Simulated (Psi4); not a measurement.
# CH5BO2 (SMILES COBO): MP2/cc-pVDZ

What is the vertical ionisation energy of CH5BO2 at MP2/cc-pVDZ? 

The results are computed with Psi4 1.11.

2 further runs of the same task are left out: 2 set aside as unsound or not needed. Runs told in other sessions of the task aren't counted.

**1. Starting point**

The species is CH5BO2 (9 atoms), meant as a singlet with charge 0. As SMILES, `COBO`. The shape is that of a PBE0-D4/def2-TZVP optimisation. This is one conformer, not always the lowest.

Bond lengths: C1–O2 1.410 Å, O2–B3 1.356 Å, B3–O4 1.356 Å, C1–H5 1.094 Å, C1–H6 1.092 Å, C1–H7 1.092 Å, B3–H8 1.199 Å, O4–H9 0.962 Å. Some angles: C1–O2–B3 121.7°, O2–B3–O4 119.6°, O2–C1–H5 111.5°, O2–C1–H6 109.2°, O2–C1–H7 109.3°, O2–B3–H8 121.8°, O4–B3–H8 118.6°, B3–O4–H9 112.1°, H5–C1–H6 109.1°, H5–C1–H7 109.0°.

**2. A single-point energy at MP2/cc-pVDZ**

input.in reads:

```
memory 2200 mb

molecule molecule1 {
  0 1
  C      0.281800     0.801900    -1.057400
  O     -0.113500     0.454800     0.251000
  B     -0.134900    -0.834100     0.671600
  O     -0.524600    -1.118500     1.938500
  H      0.568100    -0.079800    -1.637600
  H      1.131400     1.486400    -1.006200
  H     -0.544800     1.307500    -1.561700
  H      0.183900    -1.738400    -0.047600
  H     -0.758900    -0.326300     2.432200
  symmetry c1
}

set basis cc-pVDZ
set puream true
set e_convergence 1e-09
set d_convergence 1e-08
set scf_type pk
set num_frozen_docc 4
set mp2_type conv

energy("mp2")
```

Run with:

```bash
$ psi4 -i input.in -o input.out -n 1
```

input.out (excerpt; [...] marks lines left out):

```text
[...]
  Running in c1 symmetry.
[...]
  Nuclear repulsion =  115.438950461155656
[...]
  Multiplicity = 1
[...]
  Nalpha       = 16
  Nbeta        = 16
[...]
    Number of basis functions: 81
[...]
   @RHF iter   1:  -215.19087066332204   -9.61685e-01   5.92173e-03 ADIIS/DIIS
[...]
   @RHF iter  11:  -215.29575439670157   -1.39551e-11   8.97245e-09 DIIS
[...]
    Orbital Energies [Eh]
    ---------------------
    Doubly Occupied:
       1A    -20.565137     2A    -20.562025     3A    -11.289314
       4A     -7.641776     5A     -1.390020     6A     -1.347703
       7A     -0.944973     8A     -0.754709     9A     -0.702510
      10A     -0.653144    11A     -0.638771    12A     -0.551807
      13A     -0.536378    14A     -0.530675    15A     -0.478414
      16A     -0.457638
[...]
  @RHF Final Energy:  -215.29575439670157
   => Energetics <=
    Nuclear Repulsion Energy =            115.4389504611556561
    One-Electron Energy =                -523.3794206639818185
    Two-Electron Energy =                 192.6447158061246228
    Total Energy =                       -215.2957543967015681
[...]
 Multipole Moments:
 ------------------------------------------------------------------------------------
     Multipole            Electronic (a.u.)      Nuclear  (a.u.)        Total (a.u.)
 ------------------------------------------------------------------------------------
 L = 1.  Multiply by 2.5417464519 to convert [e a0] to [Debye]
 Dipole X            :         -1.0619467            1.1507181            0.0887714
 Dipole Y            :         -1.4068146            1.9946939            0.5878793
 Dipole Z            :          3.6374589           -4.0759431           -0.4384842
 Magnitude           :                                                    0.7387495
[...]
	SCS-MP2 Total Energy (a.u.)        :  -215.88574434153884
	SOS-MP2 Total Energy (a.u.)        :  -215.83611845972746
	SCSN-MP2 Total Energy (a.u.)       :  -215.55777905266564
[...]
	SOS-PI-MP2 Total Energy (a.u.)     :  -215.92617913689844
[...]
	MP2 Total Energy (a.u.)            :  -215.89493542799059
[...]
```

It took 3.9 s on 1 thread of AMD EPYC 9R45 (Zen 5), shared host; peak memory 0.36 GiB.

**3. The doublet cation**

ch5bo2.inp reads:

```
memory 2200 MB

molecule m {
  1 2
  C      0.281800     0.801900    -1.057400
  O     -0.113500     0.454800     0.251000
  B     -0.134900    -0.834100     0.671600
  O     -0.524600    -1.118500     1.938500
  H      0.568100    -0.079800    -1.637600
  H      1.131400     1.486400    -1.006200
  H     -0.544800     1.307500    -1.561700
  H      0.183900    -1.738400    -0.047600
  H     -0.758900    -0.326300     2.432200
  symmetry c1
  no_reorient
  no_com
}

set {
  basis           cc-pVDZ
  reference       uhf
  puream          true
  e_convergence   1e-09
  d_convergence   1e-08
  scf_type        pk
  num_frozen_docc 4
  mp2_type        conv
  maxiter         100
}

e, wfn = energy('mp2', return_wfn=True)
```

Run with:

```bash
$ psi4 ch5bo2.inp ch5bo2.out -n 1
```

ch5bo2.out (excerpt; [...] marks lines left out):

```text
[...]
  Running in c1 symmetry.
[...]
  Nuclear repulsion =  115.438950461155656
[...]
  Multiplicity = 2
[...]
  Nalpha       = 16
  Nbeta        = 15
[...]
    Number of basis functions: 81
[...]
   @UHF iter   1:  -214.77130395880536   -5.42118e-01   5.52194e-03 ADIIS/DIIS
[...]
   @UHF iter  22:  -214.91870620912667   -2.01794e-12   5.39056e-09 DIIS
[...]
   @S^2 Observed:                7.719964349E-01
[...]
  @UHF Final Energy:  -214.91870620912667
   => Energetics <=
    Nuclear Repulsion Energy =            115.4389504611556561
    One-Electron Energy =                -514.0260871212275333
    Two-Electron Energy =                 183.6684304509452375
    Total Energy =                       -214.9187062091266682
  UHF NO Occupations:
  HONO-2 :   14  A 1.9983137
  HONO-1 :   15  A 1.9930545
  HONO-0 :   16  A 1.0000000
  LUNO+0 :   17  A 0.0069455
  LUNO+1 :   18  A 0.0016863
[...]
 Multipole Moments:
 ------------------------------------------------------------------------------------
     Multipole            Electronic (a.u.)      Nuclear  (a.u.)        Total (a.u.)
 ------------------------------------------------------------------------------------
 L = 1.  Multiply by 2.5417464519 to convert [e a0] to [Debye]
 Dipole X            :          6.6541005           -6.6306710            0.0234295
 Dipole Y            :          8.5583103           -7.5953762            0.9629341
 Dipole Z            :        -24.3142088           24.0159624           -0.2982464
 Magnitude           :                                                    1.0083362
[...]
	SCS-MP2 Total Energy (a.u.)        :  -215.46837074966831
	SOS-MP2 Total Energy (a.u.)        :  -215.46477749173604
	SCSN-MP2 Total Energy (a.u.)       :  -215.15946756271492
[...]
	SOS-PI-MP2 Total Energy (a.u.)     :  -215.50678297501369
[...]
	MP2 Total Energy (a.u.)            :  -215.47555726553281
[...]
```

Wall time 4.5 s (1 thread of AMD EPYC 9R45 (Zen 5), shared host); peak memory 0.36 GiB.

**4. Summary of results**

Level: MP2/cc-pVDZ, 4 core orbitals frozen.

| quantity | value |
| --- | --- |
| singlet CH5BO2: total energy | -215.89494 Eh |
| singlet CH5BO2: HOMO energy (Hartree–Fock orbitals) | -12.45 eV |
| singlet CH5BO2: LUMO energy (Hartree–Fock orbitals) | 5.04 eV |
| singlet CH5BO2: HOMO–LUMO gap (Hartree–Fock orbitals) | 17.49 eV |
| singlet CH5BO2: correlation energy (4 core orbitals frozen) | -599.2 mEh |
| doublet cation: total energy | -215.47556 Eh |
| doublet cation: HOMO energy (Hartree–Fock orbitals) (highest over α and β) | -19.74 eV |
| doublet cation: LUMO energy (Hartree–Fock orbitals) (lowest over α and β) | -8.12 eV |
| doublet cation: correlation energy (4 core orbitals frozen) | -556.9 mEh |
| doublet cation: ⟨S²⟩ of the reference determinant | 0.772 |
| vertical ionisation energy (to the doublet cation) | 11.412 eV |

In words: The vertical ionisation energy comes to 11.41 eV (1101 kJ/mol).
